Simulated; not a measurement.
# InSn2Te3: from a guess to a relaxed structure

Where does this trial cell of InSn2Te3 go when cell and atoms are let free?

Computed with an electronic-structure code (DFT PBE, scalar-relativistic, plane waves, PAW, unless a step's input says otherwise).

## 1. Starting point

It takes space group Fmmm (No. 69, orthorhombic). Conventional cell: a = 6.223 Å, b = 10.382 Å, c = 13.124 Å, α = 90.00°, β = 90.00°, γ = 90.00°. Around In (site symmetry mmm) lie 2 Sn at 2.13 Å. Around Sn (site symmetry m2m) lie 1 In at 2.13 Å and 1 Te at 3.06 Å. Around Te (site symmetry 2/m) lie 2 Te at 3.11 Å. Around Te (site symmetry mmm) lie 2 Sn at 3.06 Å and 2 In at 3.11 Å.

As a file:

```
In Sn Te
1.0
     0.00000    5.19107    6.56194
     3.11164    0.00000    6.56194
     3.11164    5.19107    0.00000
In Sn Te
1 2 3
Direct
  0.50000 0.50000 0.50000
  0.70535 0.29465 0.70535
  0.29465 0.70535 0.29465
  0.50000 0.00000 0.50000
  0.00000 0.50000 0.00000
  0.00000 0.00000 0.00000
```

A structure generator made this guess: random cell by space group and Wyckoff sites (Fmmm, No. 69). Its size is a rough estimate.

## 2. A first look at the guess

The input, input.yaml:

```yaml
crystal:
  lattice:
    - [0.0, 5.1910732, 6.56194485]
    - [3.11163894, 0.0, 6.56194485]
    - [3.11163894, 5.1910732, 0.0]
  atoms:
    - { symbol: In, position: [0.5, 0.5, 0.5] }
    - { symbol: Sn, position: [0.70534997, 0.29465003, 0.70534997] }
    - { symbol: Sn, position: [0.29465003, 0.70534997, 0.29465003] }
    - { symbol: Te, position: [0.5, 0.0, 0.5] }
    - { symbol: Te, position: [0.0, 0.5, 0.0] }
    - { symbol: Te, position: [0.0, 0.0, 0.0] }
basis:
  ecutwfc: 420
kpoints:
  mp_grid: { grid: [4, 4, 4] }
hamiltonian:
  xc: pbe
scf:
  occupations: { method: gaussian, width: 0.1 }
  lower_state_search: "off"
output:
  forces: true
  stress: true
  eigenvalues: true
```

On the command line:

```bash
$ dft run input.yaml --threads 1 --pin off --max-ram 2560MiB --backend cpu --events-out ev --progress --plain --runs-dir out
```

What it wrote, cut to the lines that bear on the results:

```text
[...]
SCF converged after 7 iterations
Free energy (F): -38577.716099 eV
[...]
E sigma→0 (E₀):  -38577.706601 eV
Entropy (-TS):   -0.018996 eV (-3.166 meV/atom)
Fermi energy:    7.275584 eV
[...]
--- Forces (eV/Å), atoms counted from 1 ---
  atom   1  In     0.00000000    -0.00000000    -0.00000000
  atom   2  Sn     0.00000000    13.38708314     0.00000000
  atom   3  Sn     0.00000000   -13.38708314    -0.00000000
  atom   4  Te     0.00000000    -0.00000000     0.00000000
  atom   5  Te     0.00000000     0.00000000    -0.00000000
  atom   6  Te     0.00000000     0.00000000    -0.00000000
[...]
--- Stress (GPa, compression-positive) ---
       -1.879171       0.000000       0.000000
        0.000000      41.185329       0.000000
        0.000000       0.000000      -2.789921
  P = ⅓ Tr σ = 12.1721 GPa (121.721 kbar)
--- Band table (eV; the first three rows and the last of 18) ---
[...]
```

Wall time 13 s (1 thread of Intel Xeon at 2.70GHz, shared host); peak memory 0.59 GiB.

From the probe: pressure 12.2 GPa, largest force 13.39 eV/Å, gap on this mesh none (metal). A cheap, loose relaxation comes first.

## 3. Coarse relaxation

input.yaml, as its differences from that of step 2:

```diff
@@ -25 +25,6 @@
   eigenvalues: true
+relax:
+  adjacent_minimum: "off"
+  f_tol: 0.04
+  max_steps: 70
+  cell: { stress_tol: 0.4 }
```

On the command line:

```bash
$ dft run input.yaml --threads 1 --pin off --max-ram 2560MiB --backend cpu --events-out ev --progress --plain --runs-dir out
```

What it wrote:

```text
Warning: RAYON_NUM_THREADS=1 ignored (pool sized by the plan → 1); use --threads N
Engine: dft, x86_64-unknown-linux-gnu
Pseudopotentials: kind: paw
Pseudopotential: In, paw, valence charge 13, recommended cutoff 420 eV (normal), In.paw
Pseudopotential: Sn, paw, valence charge 14, recommended cutoff 420 eV (normal), Sn.paw
Pseudopotential: Te, paw, valence charge 16, recommended cutoff 420 eV (normal), Te.paw
Functional definition: PBE
  parameter kappa = 0.804
  parameter beta = 0.06672455060314922
  exchange = pbe_x(kappa = kappa, mu = beta*pi^2/3)
  correlation = pbe_c(beta = beta)
Crystal: 6 atoms, lattice volume = 211.987 Å³
Basis set: ecut = 420 eV, 4119 PW (Γ), exchange–correlation on 120×100×90 points (8 copies of the dense FFT grid, shifted against one another)
Bands: 54, of which v1, the nominal top of the filled ones, is band 45 counted from 1 (44 counted from 0)
Symmetry: 8 space group operations
Space group: Fmmm (ITA 69), of the structure as read, at distance tolerance 6.0e-5 Å
k-points: 18 of 64
Non-local potential: In, projectors of the file, l = 0: 2, l = 1: 2, l = 2: 2, l = 3: 2
Non-local potential: Sn, projectors of the file, l = 0: 2, l = 1: 2, l = 2: 2, l = 3: 2
Non-local potential: Te, projectors of the file, l = 0: 2, l = 1: 2, l = 2: 2, l = 3: 2
PAW form: soft (Blöchl's): semilocal exchange-correlation on the pseudo side does not see the compensation charge
PAW one-centre angular grid: In, 590 points (default); XC on 64 Gauss nodes
PAW one-centre angular grid: Sn, 590 points (default); XC on 64 Gauss nodes
PAW one-centre angular grid: Te, 590 points (default); XC on 64 Gauss nodes
Initial density: superposition of atomic densities (neutral atoms: chi_scale 0, normalization atom), corrected by the library's trained network
Initial wavefunctions: pseudopotential atomic-orbital guess
Functional: x = pbe(κ = 0.804, μ = 0.2195149727645171), c = pbe(β = 0.06672455060314922)
SCF iter   1: F=—  HF=-38577.750840 eV  |F-HF|=—  |Δ(HF+E_count)|=         —  Δρ=4.09e-3  dr2=1.79e-1  ethr=1.77e-3  ⟨swp⟩=8.6  Hψ=4392  notcnv=0  defer=8
preconditioner: auto → LDOS  [metal: Δε(μ)=0.039 eV  Ē_g=10.636 eV  σ=0.100 eV  W_gap=0.21  n_scr=48 (ndim 8)  ℏωp=15.9 eV  f_vac=0.110  D(μ)=3.57/eV (n_scr^D=16)  β→1.0]
SCF iter   2: F=—  HF=-38577.718556 eV  |F-HF|=—  |Δ(HF+E_count)|=   3.23e-2  Δρ=2.03e-3  dr2=1.18e-2  ethr=2.01e-4  ⟨swp⟩=2.8  Hψ=1750  notcnv=0  defer=55
SCF iter   3: F=—  HF=-38577.716793 eV  |F-HF|=—  |Δ(HF+E_count)|=   1.76e-3  Δρ=8.61e-4  dr2=2.11e-3  ethr=1.33e-5  ⟨swp⟩=2.0  Hψ=1450  notcnv=0  defer=55
SCF iter   4: F=—  HF=-38577.716046 eV  |F-HF|=—  |Δ(HF+E_count)|=   7.47e-4  Δρ=1.49e-4  dr2=7.76e-5  ethr=2.38e-6  ⟨swp⟩=2.0  Hψ=1419  notcnv=0  defer=55
SCF iter   5: F=—  HF=-38577.716098 eV  |F-HF|=—  |Δ(HF+E_count)|=   5.17e-5  Δρ=5.36e-5  dr2=1.07e-5  ethr=8.72e-8  ⟨swp⟩=2.0  Hψ=1415  notcnv=0  defer=55
SCF iter   6: F=—  HF=-38577.716099 eV  |F-HF|=—  |Δ(HF+E_count)|=   8.76e-7  Δρ=1.18e-5  dr2=3.72e-7  ethr=1.21e-8  ⟨swp⟩=2.0  Hψ=1458  notcnv=0  defer=54
SCF iter   7: F=-38577.716099 eV  HF=-38577.716099 eV  |F-HF|=2.64e-9  |Δ(HF+E_count)|=   1.02e-7  Δρ=2.83e-6  dr2=1.82e-8  ethr=1.12e-10  ⟨swp⟩=12.7  Hψ=4896  notcnv=0
SCF 1 converged in 7 iterations: F = -38577.716099 eV  dr2 = 1.82e-8
relax step   1: F+E_penalty+E_count = -38577.71609886 eV  Δ(F+E_penalty+E_count) = +0.000e0 eV  max|allowed force component| = 1.339e1 eV/Å  Δτ_max = 0.0000 Å  P = +12.172 GPa  Ω = 211.987 Å³  (7 SCF iters, dr2 threshold 1.00e-7 eV, accepted)
Crystal: 6 atoms, lattice volume = 215.884 Å³
Basis set: ecut = 420 eV, 4199 PW (Γ), exchange–correlation on 120×100×90 points (8 copies of the dense FFT grid, shifted against one another)
Initial density: handed on by an earlier stage of this run
Initial wavefunctions: those handed on with the density
iter 1 solved again at ethr=1.25e-4 eV; its pass at ethr=3.10e-3 eV (dr2=1.11e-1 eV) is discarded
SCF iter   1: F=—  HF=-38582.013613 eV  |F-HF|=—  |Δ(HF+E_count)|=         —  Δρ=7.14e-3  dr2=1.10e-1  ethr=1.25e-4  ⟨swp⟩=1.6  Hψ=5249  notcnv=0
preconditioner: auto → LDOS  [metal: Δε(μ)=0.038 eV  Ē_g=10.406 eV  σ=0.100 eV  W_gap=0.21  n_scr=48 (ndim 8)  ℏωp=15.8 eV  f_vac=0.108  D(μ)=3.38/eV (n_scr^D=16)  β→1.0]
SCF iter   2: F=—  HF=-38581.996044 eV  |F-HF|=—  |Δ(HF+E_count)|=   1.76e-2  Δρ=2.37e-3  dr2=1.28e-2  ethr=1.24e-4  ⟨swp⟩=2.2  Hψ=1655  notcnv=0
SCF iter   3: F=—  HF=-38581.991407 eV  |F-HF|=—  |Δ(HF+E_count)|=   4.64e-3  Δρ=1.25e-3  dr2=2.96e-3  ethr=1.44e-5  ⟨swp⟩=2.0  Hψ=1545  notcnv=0
SCF iter   4: F=—  HF=-38581.990214 eV  |F-HF|=—  |Δ(HF+E_count)|=   1.19e-3  Δρ=2.09e-4  dr2=9.73e-5  ethr=3.33e-6  ⟨swp⟩=2.0  Hψ=1468  notcnv=0
SCF iter   5: F=—  HF=-38581.990198 eV  |F-HF|=—  |Δ(HF+E_count)|=   1.60e-5  Δρ=5.95e-5  dr2=5.62e-6  ethr=1.09e-7  ⟨swp⟩=2.0  Hψ=1509  notcnv=0
SCF iter   6: F=-38581.990196 eV  HF=-38581.990196 eV  |F-HF|=6.32e-8  |Δ(HF+E_count)|=   1.41e-6  Δρ=1.01e-5  dr2=1.67e-7  ethr=6.74e-10  ⟨swp⟩=9.9  Hψ=5204  notcnv=0
SCF 2 converged in 6 iterations: F = -38581.990196 eV  dr2 = 1.67e-7
relax step   2: F+E_penalty+E_count = -38581.99019623 eV  Δ(F+E_penalty+E_count) = -4.274e0 eV  max|allowed force component| = 4.957e0 eV/Å  Δτ_max = 0.1950 Å  P = +4.871 GPa  Ω = 215.884 Å³  energy of the carried Pulay correction = -1.090e-3 eV  (6 SCF iters, dr2 threshold 6.00e-7 eV, accepted)
Crystal: 6 atoms, lattice volume = 213.349 Å³
Basis set: ecut = 420 eV, 4173 PW (Γ), exchange–correlation on 120×100×90 points (8 copies of the dense FFT grid, shifted against one another)
iter 1 solved again at ethr=2.67e-5 eV; its pass at ethr=3.10e-3 eV (dr2=2.37e-2 eV) is discarded
SCF iter   1: F=—  HF=-38583.446121 eV  |F-HF|=—  |Δ(HF+E_count)|=         —  Δρ=3.36e-3  dr2=2.38e-2  ethr=2.67e-5  ⟨swp⟩=2.1  Hψ=5635  notcnv=0
preconditioner: auto → LDOS  [metal: Δε(μ)=0.042 eV  Ē_g=10.349 eV  σ=0.100 eV  W_gap=0.23  n_scr=50 (ndim 8)  ℏωp=15.9 eV  f_vac=0.108  D(μ)=6.17/eV (n_scr^D=42)  β→1.0]
SCF iter   2: F=—  HF=-38583.442611 eV  |F-HF|=—  |Δ(HF+E_count)|=   3.51e-3  Δρ=1.84e-3  dr2=7.36e-3  ethr=2.67e-5  ⟨swp⟩=2.0  Hψ=1638  notcnv=0
SCF iter   3: F=—  HF=-38583.439899 eV  |F-HF|=—  |Δ(HF+E_count)|=   2.71e-3  Δρ=6.09e-4  dr2=9.25e-4  ethr=8.26e-6  ⟨swp⟩=2.0  Hψ=1492  notcnv=0
SCF iter   4: F=—  HF=-38583.439693 eV  |F-HF|=—  |Δ(HF+E_count)|=   2.05e-4  Δρ=1.54e-4  dr2=8.95e-5  ethr=1.04e-6  ⟨swp⟩=2.0  Hψ=1473  notcnv=0
SCF iter   5: F=—  HF=-38583.439700 eV  |F-HF|=—  |Δ(HF+E_count)|=   6.83e-6  Δρ=5.14e-5  dr2=5.98e-6  ethr=1.01e-7  ⟨swp⟩=2.0  Hψ=1507  notcnv=0
SCF iter   6: F=-38583.439699 eV  HF=-38583.439699 eV  |F-HF|=1.04e-7  |Δ(HF+E_count)|=   1.16e-6  Δρ=1.18e-5  dr2=4.54e-7  ethr=6.74e-10  ⟨swp⟩=6.6  Hψ=4904  notcnv=0
SCF 3 converged in 6 iterations: F = -38583.439699 eV  dr2 = 4.54e-7
relax step   3: F+E_penalty+E_count = -38583.43969904 eV  Δ(F+E_penalty+E_count) = -1.450e0 eV  max|allowed force component| = 2.242e0 eV/Å  Δτ_max = 0.0719 Å  P = +2.884 GPa  Ω = 213.349 Å³  energy of the carried Pulay correction = -3.833e-4 eV  (6 SCF iters, dr2 threshold 6.00e-7 eV, accepted)
[... 12 lines left out ...]
relax step   4: F+E_penalty+E_count = -38584.01422914 eV  Δ(F+E_penalty+E_count) = -5.745e-1 eV  max|allowed force component| = 8.933e-1 eV/Å  Δτ_max = 0.0650 Å  P = +1.036 GPa  Ω = 216.838 Å³  energy of the carried Pulay correction = -1.354e-3 eV  (7 SCF iters, dr2 threshold 6.00e-7 eV, accepted)
[... 12 lines left out ...]
relax step   5: F+E_penalty+E_count = -38584.19401222 eV  Δ(F+E_penalty+E_count) = -1.798e-1 eV  max|allowed force component| = 3.311e-2 eV/Å  Δτ_max = 0.1035 Å  P = -0.013 GPa  Ω = 222.715 Å³  energy of the carried Pulay correction = -2.953e-3 eV  (7 SCF iters, dr2 threshold 6.00e-7 eV, accepted)
[... 10 lines left out ...]
relax step   6: F+E_penalty+E_count = -38584.20064323 eV  Δ(F+E_penalty+E_count) = -6.631e-3 eV  max|allowed force component| = 1.333e-2 eV/Å  Δτ_max = 0.0096 Å  P = +0.199 GPa  Ω = 220.795 Å³  energy of the carried Pulay correction = -2.435e-3 eV  (5 SCF iters, dr2 threshold 6.00e-7 eV, accepted)
[... 10 lines left out ...]
relax step   7: F+E_penalty+E_count = -38584.20266529 eV  Δ(F+E_penalty+E_count) = -2.022e-3 eV  max|allowed force component| = 5.201e-3 eV/Å  Δτ_max = 0.0026 Å  P = -0.120 GPa  Ω = 222.761 Å³  energy of the carried Pulay correction = -2.965e-3 eV  (6 SCF iters, dr2 threshold 5.21e-7 eV, accepted)
Basis set: ecut = 420 eV, 4383 PW (Γ), exchange–correlation on 120×96×96 points (8 copies of the dense FFT grid, shifted against one another)
Initial wavefunctions: pseudopotential atomic-orbital guess (no wavefunctions were taken with the density)
iter 1 solved again at ethr=3.95e-7 eV; its pass at ethr=3.10e-3 eV (dr2=3.51e-4 eV) is discarded
SCF iter   1: F=—  HF=-38584.204231 eV  |F-HF|=—  |Δ(HF+E_count)|=         —  Δρ=3.00e-4  dr2=1.50e-5  ethr=3.95e-7  ⟨swp⟩=3.4  Hψ=6668  notcnv=0
preconditioner: auto → LDOS  [metal: Δε(μ)=0.003 eV  Ē_g=10.015 eV  σ=0.100 eV  W_gap=0.02  n_scr=46 (ndim 8)  ℏωp=15.5 eV  f_vac=0.115  D(μ)=7.92/eV (n_scr^D=70)  β→1.0]
SCF iter   2: F=—  HF=-38584.210700 eV  |F-HF|=—  |Δ(HF+E_count)|=   6.47e-3  Δρ=3.69e-5  dr2=6.79e-6  ethr=1.69e-8  ⟨swp⟩=2.7  Hψ=1811  notcnv=0
SCF iter   3: F=—  HF=-38584.210695 eV  |F-HF|=—  |Δ(HF+E_count)|=   5.66e-6  Δρ=1.28e-5  dr2=4.09e-7  ethr=7.63e-9  ⟨swp⟩=2.0  Hψ=1687  notcnv=0
SCF iter   4: F=—  HF=-38584.210699 eV  |F-HF|=—  |Δ(HF+E_count)|=   4.30e-6  Δρ=5.76e-6  dr2=9.65e-8  ethr=4.59e-10  ⟨swp⟩=2.0  Hψ=1504  notcnv=0
SCF iter   5: F=—  HF=-38584.210699 eV  |F-HF|=—  |Δ(HF+E_count)|=   1.64e-8  Δρ=1.60e-6  dr2=8.53e-9  ethr=1.08e-10  ⟨swp⟩=2.0  Hψ=1506  notcnv=0
SCF iter   6: F=-38584.210699 eV  HF=-38584.210699 eV  |F-HF|=2.71e-9  |Δ(HF+E_count)|=   3.50e-9  Δρ=4.46e-7  dr2=6.36e-10  ethr=4.31e-12  ⟨swp⟩=6.9  Hψ=3797  notcnv=0
SCF 8 converged in 6 iterations: F = -38584.210699 eV  dr2 = 6.36e-10
relax step   8: F+E_penalty+E_count = -38584.21069881 eV  Δ(F+E_penalty+E_count) = -8.034e-3 eV  max|allowed force component| = 4.417e-3 eV/Å  Δτ_max = 0.0000 Å  P = -0.065 GPa  Ω = 222.761 Å³  stress off target by 2.79e-1 GPa  SCF on the basis re-selected at this cell (its energy is not comparable with the rows above)  (6 SCF iters)
basis re-selected at this cell: Δ(F+E_penalty+E_count) = -8.034e-3 eV, ΔP = +0.054 GPa vs the last step (what re-selecting the basis moved, of the pressure what is left beyond the Pulay correction that the steps carried, after the strain that the cell walked since its last selection, with what the two solves' SCF thresholds leave and, on support functions, any second-order correction that the steps lacked; it is no measure of the basis error at this ecutwfc). The dense FFT grid was sized anew with the basis: this SCF ran on 60×48×48 points, the steps before it on 60×50×45, so part of this shift can come from that change (see relax.cell in the input reference). This SCF's stress stands 2.79e-1 GPa from its target on what of the cell is left free (relax.cell.stress_tol is 4.00e-1 GPa) and its largest allowed force component is 4.42e-3 eV/Å (relax.f_tol is 4.00e-2 eV/Å): within both
SCF converged after 6 iterations
Free energy (F): -38584.210699 eV
Harris-Foulkes:  -38584.210699 eV  (|F-HF|=2.71e-9)
Internal energy: -38584.171126 eV  (E = F + TS)
E sigma→0 (E₀):  -38584.190912 eV
Entropy (-TS):   -0.039573 eV (-6.595 meV/atom)
Fermi energy:    6.878991 eV
--- Per-component energies (eV) ---
  E_band       = -1209.788230
  E_kinetic    = 1150.599456
  E_local      = -8531.730098  (includes V_loc(G=0)·N_el)
  E_nonlocal   = -630.110344
  E_hartree    = 4772.929609
  E_xc         = -1350.878491
  E_vxc        = -599.828699  (∫ρ·V_xc dr)
  E_paw        = -26408.760667  (= ΣΔE_a)
  E_vpaw       = -2144.577865  (= ΣTr[D̂ρ^β])
  E_aug_tail   = -0.000538  (compensation charges beyond the density's cutoff)
  E_ewald      = -7586.220054
  E_smearing   = -0.039573  (= −TS)
  E_closure    = 0.000000  (closes the sum)
  Σ components = -38584.210699   (vs F -38584.210699, Δ=0.00e0)
--- Forces (eV/Å), atoms counted from 1 ---
  atom   1  In     0.00000000     0.00000000     0.00000000
  atom   2  Sn    -0.00000000    -0.00441654     0.00000000
  atom   3  Sn     0.00000000     0.00441654    -0.00000000
  atom   4  Te     0.00000000    -0.00000000     0.00000000
  atom   5  Te     0.00000000     0.00000000     0.00000000
  atom   6  Te     0.00000000     0.00000000     0.00000000
  max |Σ_I F_I| component: 8.67e-19 eV/Å
--- Stress (GPa, compression-positive) ---
       -0.200456      -0.000000       0.000000
       -0.000000       0.279028       0.000000
        0.000000       0.000000      -0.274160
  P = ⅓ Tr σ = -0.0652 GPa (-0.652 kbar)
--- Band table (eV; the first three rows and the last of 18) ---
  k-point 0: bands = ["-30.5607", "-30.5554", "-30.5269", "-30.5081", "-30.5065", "-29.8616", "-29.8285", "-29.8066", "-29.7865", "-29.6939", "-29.6721", "-29.6129", "-29.6100", "-29.5917", "-29.5785", "-14.8653", "-14.7866", "-14.7797", "-14.7769", "-14.7654", "-14.7546", "-14.7261", "-14.6877", "-14.6246", "-14.5609", "-7.7308", "-7.6680", "-7.6384", "-7.6237", "-7.6066", "-5.6035", "-3.7007", "-2.4039", "-0.8285", "1.1558", "1.6737", "2.4463", "2.5027", "2.6077", "2.7823", "4.3823", "5.4427", "6.5610", "6.8794", "7.7661", "8.2099", "8.2185", "9.4133", "10.2118", "10.3265", "10.5805", "10.7640", "12.4814", "12.8087"]
  k-point 1: bands = ["-30.5606", "-30.5554", "-30.5269", "-30.5080", "-30.5065", "-29.8506", "-29.8250", "-29.8104", "-29.7966", "-29.6906", "-29.6753", "-29.6125", "-29.6105", "-29.5901", "-29.5809", "-14.8296", "-14.7798", "-14.7723", "-14.7708", "-14.7638", "-14.7562", "-14.7113", "-14.7023", "-14.6398", "-14.6032", "-7.7158", "-7.6632", "-7.6385", "-7.6241", "-7.6068", "-5.4093", "-3.7761", "-2.9606", "-0.9171", "0.5146", "1.3969", "2.4660", "3.1745", "3.2605", "4.5837", "5.4111", "5.8389", "6.0538", "6.6340", "6.9623", "7.8662", "7.9765", "8.4132", "8.5889", "10.5254", "10.9883", "11.2204", "11.5306", "11.9391"]
  k-point 2: bands = ["-30.5606", "-30.5554", "-30.5268", "-30.5079", "-30.5065", "-29.8254", "-29.8254", "-29.8158", "-29.8155", "-29.6829", "-29.6829", "-29.6116", "-29.6115", "-29.5860", "-29.5859", "-14.7903", "-14.7887", "-14.7603", "-14.7598", "-14.7374", "-14.7374", "-14.7042", "-14.7024", "-14.6754", "-14.6747", "-7.7020", "-7.6579", "-7.6382", "-7.6245", "-7.6070", "-5.1141", "-3.9475", "-3.4435", "-0.9071", "-0.0816", "1.0668", "3.5490", "4.4312", "4.5122", "5.1517", "5.4426", "5.5445", "5.7062", "6.2125", "6.9716", "7.5253", "7.6123", "8.0530", "8.4624", "9.2536", "9.7057", "11.3166", "11.3657", "12.1771"]
  k-point 17: bands = ["-30.5604", "-30.5554", "-30.5266", "-30.5081", "-30.5065", "-29.8616", "-29.8288", "-29.8067", "-29.7867", "-29.6939", "-29.6721", "-29.6130", "-29.6100", "-29.5917", "-29.5786", "-14.8653", "-14.7866", "-14.7797", "-14.7769", "-14.7654", "-14.7546", "-14.7261", "-14.6877", "-14.6246", "-14.5609", "-7.7290", "-7.6634", "-7.6335", "-7.6238", "-7.6070", "-4.9463", "-4.7509", "-2.5236", "-0.8658", "1.1435", "1.5647", "2.8538", "3.3449", "3.5449", "4.2402", "4.6532", "4.7539", "5.7799", "6.1240", "6.2179", "6.9330", "8.7711", "8.7939", "9.3345", "10.4359", "10.4828", "11.9398", "12.1978", "12.2647"]
--- Relaxed structure (7 steps of the walk, 7 accepted, 1 SCFs on fresh bases) ---
  F+E_penalty+E_count = -38584.21069881 eV   max|allowed force component| = 4.417e-3 eV/Å   (the final SCF, on the basis selected at the relaxed cell)
  cell:  # Å, volume = 222.7605 Å³
    - [-9.068042864785309e-32, 5.9892536644084515, 5.9872129654338755]
    - [3.106066906273581, 2.410483378542541e-17, 5.9872129654338755]
    - [3.106066906273581, 5.9892536644084515, 1.9069035097723598e-17]
  atoms:
    - { symbol: In, position: [0.5000000000000001, 0.5000000000000001, 0.4999999999999999] }
    - { symbol: Sn, position: [0.7484642898348421, 0.2515357101651581, 0.748464289834842] }
    - { symbol: Sn, position: [0.2515357101651578, 0.7484642898348424, 0.2515357101651575] }
    - { symbol: Te, position: [0.5, 5.551115123125783e-17, 0.49999999999999994] }
    - { symbol: Te, position: [5.551115123125783e-17, 0.5, -5.551115123125783e-17] }
    - { symbol: Te, position: [4.525277561202428e-19, -4.52527756120243e-19, 4.52527756120243e-19] }
```

Run time: 2.7 min. Hardware: 1 thread of Intel Xeon at 2.70GHz, shared host; peak memory 0.64 GiB.

Relaxation path:

```csv
step,energy from step 1 (eV/cell),largest force component (eV/Å),pressure (GPa),volume (Å³)
1,0.0000,13.3871,12.17,211.99
2,-4.2741,4.9565,4.87,215.88
3,-5.7236,2.2421,2.88,213.35
4,-6.2981,0.8933,1.04,216.84
5,-6.4779,0.0331,-0.01,222.71
6,-6.4845,0.0133,0.20,220.80
7,-6.4866,0.0052,-0.12,222.76
8,-6.4946,0.0044,-0.07,222.76
```

Step 1 is the start. Step 8 repeats the geometry before it on a plane-wave basis chosen anew for that cell, so its energy need not be comparable with the rows above.

Lengths and angles in the start's conventional setting:

|  | before | after | change |
| --- | --- | --- | --- |
| a (Å) | 6.223 | 6.212 | -0.2 % |
| b (Å) | 10.382 | 11.979 | +15.4 % |
| c (Å) | 13.124 | 11.974 | -8.8 % |
| volume (Å³/atom) | 35.33 | 37.13 | +5.1 % |
| shortest distance (Å) | 2.132 | 2.976 | +39.6 % |
| space group (0.01 Å) | Fmmm | Fmmm | same |

The run keeps the 8 symmetry operations of the start, so it could not have lowered the symmetry.

[end of part 1 of 3]
